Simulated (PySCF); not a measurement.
# CH₁₀B₂NP: core binding energies at several levels of theory, part 2 of 4

PySCF 2.14.0. Atoms count from 0.

## Step 5: X-ray photoelectron lines: PBE0, X2C

What the job is given:

```
{"job": {"kind": "xps", "xc": "PBE0"}, "charge": 0, "multiplicity": 1}
C      1.970722     0.169363    -0.382192
B      0.550777     0.493596     0.271990
N     -0.178496    -0.764321     0.968338
B     -1.664653    -0.623329     0.380392
P     -1.036246     0.720040    -0.934989
H      2.712143    -0.091117     0.394038
H      1.945861    -0.666540    -1.103454
H      2.368867     1.045996    -0.917559
H      0.505710     1.441702     1.040097
H      0.251436    -1.646135     0.691635
H     -0.146320    -0.726319     1.985376
H     -2.402793    -0.082678     1.180663
H     -2.091910    -1.652539    -0.104842
H     -0.946048     0.338040    -2.295063
H     -1.676720     1.975174    -1.020566
```

Level: delta-SCF UKS PBE0, pcX-2 on the ionised atom, pcseg-1 elsewhere, spin-free X2C.

Standard output:

```text
ground state, core basis on atom 0 (C), 155 functions
  cycle   1  E = -490.36377408  |g| = 4.33e-01
  cycle   2  E = -490.35056421  |g| = 4.94e-01
  cycle   3  E = -490.42314681  |g| = 4.35e-02
  cycle   4  E = -490.42359570  |g| = 2.37e-02
  cycle   5  E = -490.42372451  |g| = 5.20e-03
  cycle   6  E = -490.42373024  |g| = 1.44e-03
  cycle   7  E = -490.42373029  |g| = 2.23e-04
  E(ground) = -490.42387492 Eh
hole in C 1s of atom 0
  cycle   1  E = -479.24155562  |g| = 1.51e+00
  cycle   2  E = -478.95904464  |g| = 1.53e+00
  cycle   3  E = -479.77466702  |g| = 2.33e-01
  cycle   4  E = -479.79623084  |g| = 4.94e-02
  cycle   5  E = -479.79729576  |g| = 1.92e-02
  cycle   6  E = -479.79745835  |g| = 4.60e-03
  cycle   7  E = -479.79747120  |g| = 1.91e-03
  cycle   8  E = -479.79747477  |g| = 6.64e-04
  cycle   9  E = -479.79747503  |g| = 2.89e-04
  E(ion) = -479.79759655 Eh   <S^2> = 0.7626   hole on atom = 1.000   binding energy = 289.156 eV
ground state, core basis on atom 1 (B), 155 functions
  cycle   1  E = -490.41984088  |g| = 4.56e-02
  cycle   2  E = -490.41984012  |g| = 1.29e-02
  cycle   3  E = -490.41984552  |g| = 1.18e-02
  cycle   4  E = -490.41988687  |g| = 1.40e-03
  cycle   5  E = -490.41988717  |g| = 1.50e-04
  E(ground) = -490.42002748 Eh
hole in B 1s of atom 1
  cycle   1  E = -482.84237526  |g| = 1.19e+00
  cycle   2  E = -482.36627197  |g| = 1.42e+00
  cycle   3  E = -483.24342485  |g| = 2.47e-01
  cycle   4  E = -483.27458793  |g| = 7.01e-02
  cycle   5  E = -483.27660217  |g| = 2.89e-02
  cycle   6  E = -483.27697881  |g| = 5.17e-03
  cycle   7  E = -483.27700017  |g| = 2.11e-03
  cycle   8  E = -483.27700669  |g| = 9.59e-04
  cycle   9  E = -483.27700851  |g| = 2.70e-04
  E(ion) = -483.27709854 Eh   <S^2> = 0.7688   hole on atom = 1.000   binding energy = 194.369 eV
ground state, core basis on atom 2 (N), 155 functions
  cycle   1  E = -490.43615696  |g| = 7.29e-02
  cycle   2  E = -490.43611079  |g| = 2.26e-02
  cycle   3  E = -490.43608173  |g| = 2.56e-02
  cycle   4  E = -490.43621402  |g| = 6.20e-04
  cycle   5  E = -490.43621367  |g| = 1.03e-04
  E(ground) = -490.43608371 Eh
hole in N 1s of atom 2
  cycle   1  E = -474.83814306  |g| = 1.87e+00
  cycle   2  E = -474.40463185  |g| = 1.93e+00
  cycle   3  E = -475.49771531  |g| = 3.05e-01
  cycle   4  E = -475.52896234  |g| = 8.47e-02
  cycle   5  E = -475.53286710  |g| = 2.19e-02
  cycle   6  E = -475.53314133  |g| = 2.73e-03
  cycle   7  E = -475.53314748  |g| = 1.13e-03
  cycle   8  E = -475.53314922  |g| = 5.46e-04
  cycle   9  E = -475.53314919  |g| = 1.73e-04
  E(ion) = -475.53302344 Eh   <S^2> = 0.7611   hole on atom = 1.000   binding energy = 405.533 eV
ground state, core basis on atom 3 (B), 155 functions
  cycle   1  E = -490.41908757  |g| = 4.98e-02
  cycle   2  E = -490.41902029  |g| = 2.98e-02
  cycle   3  E = -490.41914558  |g| = 1.72e-02
  cycle   4  E = -490.41920630  |g| = 2.01e-03
  cycle   5  E = -490.41920782  |g| = 1.50e-04
  E(ground) = -490.41937776 Eh
hole in B 1s of atom 3
  cycle   1  E = -482.84754169  |g| = 1.18e+00
  cycle   2  E = -482.44763760  |g| = 1.34e+00
  cycle   3  E = -483.24881058  |g| = 2.41e-01
  cycle   4  E = -483.27822538  |g| = 7.45e-02
  cycle   5  E = -483.28052323  |g| = 2.73e-02
  cycle   6  E = -483.28086697  |g| = 5.68e-03
  cycle   7  E = -483.28088883  |g| = 2.10e-03
  cycle   8  E = -483.28089622  |g| = 9.95e-04
  cycle   9  E = -483.28089744  |g| = 3.64e-04
  E(ion) = -483.28095332 Eh   <S^2> = 0.7682   hole on atom = 1.000   binding energy = 194.246 eV
ground state, core basis on atom 4 (P), 166 functions
  cycle   1  E = -490.52042663  |g| = 2.41e-01
  cycle   2  E = -490.52049276  |g| = 2.33e-02
  cycle   3  E = -490.52050460  |g| = 1.44e-02
  cycle   4  E = -490.52053236  |g| = 2.43e-03
  cycle   5  E = -490.52053534  |g| = 4.69e-04
  E(ground) = -490.52065508 Eh
hole in P 1s of atom 4
  cycle   1  E = -410.45338973  |g| = 4.76e+00
  cycle   2  E = -410.80299744  |g| = 2.02e+00
  cycle   3  E = -411.36884255  |g| = 6.56e-01
  cycle   4  E = -411.58062580  |g| = 1.83e-01
  cycle   5  E = -411.59900595  |g| = 4.59e-02
  cycle   6  E = -411.59992028  |g| = 1.20e-02
  cycle   7  E = -411.59998323  |g| = 3.47e-03
  cycle   8  E = -411.59998836  |g| = 6.30e-04
  cycle   9  E = -411.59998817  |g| = 2.29e-04
  E(ion) = -411.60010422 Eh   <S^2> = 0.7518   hole on atom = 1.000   binding energy = 2147.538 eV
hole in P 2p of atom 4
  cycle   1  E = -485.12242452  |g| = 1.37e+00
  cycle   2  E = -485.08363467  |g| = 1.10e+00
  cycle   3  E = -485.48366680  |g| = 1.87e-01
  cycle   4  E = -485.50413140  |g| = 6.17e-02
  cycle   5  E = -485.50588248  |g| = 2.63e-02
  cycle   6  E = -485.50621307  |g| = 3.26e-03
  cycle   7  E = -485.50621857  |g| = 1.37e-03
  cycle   8  E = -485.50621935  |g| = 4.47e-04
  E(ion) = -485.50631737 Eh   <S^2> = 0.7529   hole on atom = 1.002   binding energy = 136.447 eV
  2p3/2 = 136.103 eV   2p1/2 = 136.983 eV
```

Wall time 43 s (1 thread of Intel Xeon 6975P-C, shared host); peak memory 0.64 GiB.

The holes in one table. −ε is the ground-state orbital energy:

| hole | stands for | environment | ΔSCF (eV; 2p as the shell's mean) | −ε (eV) | ⟨S²⟩ |
| --- | --- | --- | --- | --- | --- |
| C1s on C0 | C0 | methyl carbon bonded to B | 289.16 | 277.3 | 0.763 |
| B1s on B1 | B1 | boron bonded to C, N, P, H, in a 4-membered ring | 194.37 | 184.1 | 0.769 |
| N1s on N2 | N2 | donor nitrogen of a Lewis adduct | 405.53 | 392.6 | 0.761 |
| B1s on B3 | B3 | boron bonded to N, P, 2 H, in a 4-membered ring | 194.25 | 183.9 | 0.768 |
| P1s on P4 | P4 | phosphorus bonded to 2 B, 2 H, in a 4-membered ring | 2147.54 | 2106.6 | 0.752 |
| P2p on P4 | P4 | phosphorus bonded to 2 B, 2 H, in a 4-membered ring | 136.40 | 129.1 | 0.753 |

With the spin-orbit splitting: P4 2p3/2 136.10, 2p1/2 136.98 eV. The table gives each 2p level as the mean over the whole 2p shell (two parts 2p3/2, one part 2p1/2), which differs a little from the single hole in the log.

## Step 6: Core holes by ΔSCF: PBE, X2C

Same as in step 5 but for these lines:

```diff
@@ -1,2 +1,2 @@
-{"job": {"kind": "xps", "xc": "PBE0"}, "charge": 0, "multiplicity": 1}
+{"job": {"kind": "xps", "xc": "PBE"}, "charge": 0, "multiplicity": 1}
 C      1.970722     0.169363    -0.382192
```

With the program's defaults for keys left out, this is: delta-SCF UKS PBE, pcX-2 on the ionised atom, pcseg-1 elsewhere, spin-free X2C.

Standard output:

```text
ground state, core basis on atom 0 (C), 155 functions
  cycle   1  E = -490.24890988  |g| = 5.98e-01
  cycle   2  E = -490.05414463  |g| = 9.91e-01
  cycle   3  E = -490.36031121  |g| = 9.51e-02
  cycle   4  E = -490.36273081  |g| = 4.85e-02
  cycle   5  E = -490.36324500  |g| = 1.32e-02
  cycle   6  E = -490.36328502  |g| = 3.72e-03
  cycle   7  E = -490.36328787  |g| = 6.21e-04
  cycle   8  E = -490.36328772  |g| = 2.01e-04
  E(ground) = -490.36345597 Eh
hole in C 1s of atom 0
  cycle   1  E = -479.19172862  |g| = 1.52e+00
  cycle   2  E = -478.37610980  |g| = 1.93e+00
  cycle   3  E = -479.70269410  |g| = 3.24e-01
  cycle   4  E = -479.74136857  |g| = 1.22e-01
  cycle   5  E = -479.74859289  |g| = 4.23e-02
  cycle   6  E = -479.74937442  |g| = 1.13e-02
  cycle   7  E = -479.74943394  |g| = 3.23e-03
  cycle   8  E = -479.74943926  |g| = 1.02e-03
  cycle   9  E = -479.74943982  |g| = 3.12e-04
  E(ion) = -479.74957194 Eh   <S^2> = 0.7603   hole on atom = 1.000   binding energy = 288.818 eV
ground state, core basis on atom 1 (B), 155 functions
  cycle   1  E = -490.35905021  |g| = 5.62e-02
  cycle   2  E = -490.35899381  |g| = 1.83e-02
  cycle   3  E = -490.35891740  |g| = 2.40e-02
  cycle   4  E = -490.35909527  |g| = 3.04e-03
  cycle   5  E = -490.35909800  |g| = 5.02e-04
  cycle   6  E = -490.35909749  |g| = 1.18e-04
  E(ground) = -490.35924768 Eh
hole in B 1s of atom 1
  cycle   1  E = -482.79155061  |g| = 1.20e+00
  cycle   2  E = -481.56165950  |g| = 1.90e+00
  cycle   3  E = -483.17574976  |g| = 3.05e-01
  cycle   4  E = -483.21915770  |g| = 1.35e-01
  cycle   5  E = -483.22755088  |g| = 5.73e-02
  cycle   6  E = -483.22900150  |g| = 1.05e-02
  cycle   7  E = -483.22905795  |g| = 3.88e-03
  cycle   8  E = -483.22906727  |g| = 9.59e-04
  cycle   9  E = -483.22906825  |g| = 3.04e-04
  E(ion) = -483.22916615 Eh   <S^2> = 0.7656   hole on atom = 1.000   binding energy = 194.019 eV
ground state, core basis on atom 2 (N), 155 functions
  cycle   1  E = -490.37511302  |g| = 9.17e-02
  cycle   2  E = -490.37483692  |g| = 4.25e-02
  cycle   3  E = -490.37456600  |g| = 5.54e-02
  cycle   4  E = -490.37521384  |g| = 1.45e-03
  cycle   5  E = -490.37521625  |g| = 3.72e-04
  E(ground) = -490.37502058 Eh
hole in N 1s of atom 2
  cycle   1  E = -474.78896962  |g| = 1.88e+00
  cycle   2  E = -473.63882957  |g| = 2.39e+00
  cycle   3  E = -475.39537114  |g| = 4.51e-01
  cycle   4  E = -475.45359902  |g| = 2.22e-01
  cycle   5  E = -475.48238094  |g| = 6.09e-02
  cycle   6  E = -475.48444845  |g| = 7.37e-03
  cycle   7  E = -475.48447577  |g| = 3.79e-03
  cycle   8  E = -475.48448207  |g| = 8.50e-04
  cycle   9  E = -475.48448442  |g| = 3.02e-04
  E(ion) = -475.48430067 Eh   <S^2> = 0.7589   hole on atom = 1.000   binding energy = 405.197 eV
ground state, core basis on atom 3 (B), 155 functions
  cycle   1  E = -490.35843496  |g| = 5.96e-02
  cycle   2  E = -490.35822060  |g| = 3.95e-02
  cycle   3  E = -490.35833795  |g| = 3.19e-02
  cycle   4  E = -490.35855142  |g| = 3.89e-03
  cycle   5  E = -490.35855595  |g| = 5.96e-04
  cycle   6  E = -490.35855610  |g| = 1.03e-04
  E(ground) = -490.35875139 Eh
hole in B 1s of atom 3
  cycle   1  E = -482.79673702  |g| = 1.19e+00
  cycle   2  E = -481.51213417  |g| = 1.90e+00
  cycle   3  E = -483.17703547  |g| = 3.07e-01
  cycle   4  E = -483.21704735  |g| = 1.67e-01
  cycle   5  E = -483.23135858  |g| = 5.39e-02
  cycle   6  E = -483.23286433  |g| = 8.58e-03
  cycle   7  E = -483.23291070  |g| = 3.19e-03
  cycle   8  E = -483.23291662  |g| = 1.02e-03
  cycle   9  E = -483.23291768  |g| = 2.79e-04
  E(ion) = -483.23296095 Eh   <S^2> = 0.7653   hole on atom = 1.000   binding energy = 193.903 eV
ground state, core basis on atom 4 (P), 166 functions
  cycle   1  E = -490.46028539  |g| = 3.09e-01
  cycle   2  E = -490.46032773  |g| = 4.06e-02
  cycle   3  E = -490.46025484  |g| = 3.42e-02
  cycle   4  E = -490.46047350  |g| = 7.61e-03
  cycle   5  E = -490.46049231  |g| = 1.04e-03
  cycle   6  E = -490.46049205  |g| = 2.06e-04
  E(ground) = -490.46061335 Eh
hole in P 1s of atom 4
  cycle   1  E = -410.43107360  |g| = 4.79e+00
  cycle   2  E = -409.78943115  |g| = 2.63e+00
  cycle   3  E = -410.47759668  |g| = 1.29e+00
  cycle   4  E = -411.49537525  |g| = 3.91e-01
  cycle   5  E = -411.56727836  |g| = 1.93e-01
  cycle   6  E = -411.58513154  |g| = 4.49e-02
  cycle   7  E = -411.58599507  |g| = 1.84e-02
  cycle   8  E = -411.58614237  |g| = 4.25e-03
  cycle   9  E = -411.58615156  |g| = 8.32e-04
  cycle  10  E = -411.58615169  |g| = 2.58e-04
  E(ion) = -411.58627710 Eh   <S^2> = 0.7514   hole on atom = 1.000   binding energy = 2146.280 eV
hole in P 2p of atom 4
  cycle   1  E = -485.07689006  |g| = 1.38e+00
  cycle   2  E = -484.43396247  |g| = 1.58e+00
  cycle   3  E = -485.36271478  |g| = 3.80e-01
  cycle   4  E = -485.45126092  |g| = 1.59e-01
  cycle   5  E = -485.46161295  |g| = 8.66e-02
  cycle   6  E = -485.46547087  |g| = 1.19e-02
  cycle   7  E = -485.46553331  |g| = 4.02e-03
  cycle   8  E = -485.46554103  |g| = 1.11e-03
  cycle   9  E = -485.46554220  |g| = 3.68e-04
  E(ion) = -485.46573830 Eh   <S^2> = 0.7520   hole on atom = 1.002   binding energy = 135.917 eV
  2p3/2 = 135.682 eV   2p1/2 = 136.573 eV
```

It took 30 s on 1 thread of Intel Xeon 6975P-C, shared host; peak memory 0.64 GiB.

Binding energies by hole, beside the orbital energy of the ground state; the difference holds orbital relaxation and, for a density functional, its self-interaction error:

| hole | stands for | environment | ΔSCF (eV; 2p as the shell's mean) | −ε (eV) | ⟨S²⟩ |
| --- | --- | --- | --- | --- | --- |
| C1s on C0 | C0 | methyl carbon bonded to B | 288.82 | 268.1 | 0.760 |
| B1s on B1 | B1 | boron bonded to C, N, P, H, in a 4-membered ring | 194.02 | 176.5 | 0.766 |
| N1s on N2 | N2 | donor nitrogen of a Lewis adduct | 405.20 | 381.7 | 0.759 |
| B1s on B3 | B3 | boron bonded to N, P, 2 H, in a 4-membered ring | 193.90 | 176.4 | 0.765 |
| P1s on P4 | P4 | phosphorus bonded to 2 B, 2 H, in a 4-membered ring | 2146.28 | 2081.6 | 0.751 |
| P2p on P4 | P4 | phosphorus bonded to 2 B, 2 H, in a 4-membered ring | 135.98 | 123.0 | 0.752 |

With the spin-orbit splitting: P4 2p3/2 135.68, 2p1/2 136.57 eV. The table gives each 2p level as the mean over the whole 2p shell (two parts 2p3/2, one part 2p1/2), which differs a little from the single hole in the log.

[end of part 2 of 4]
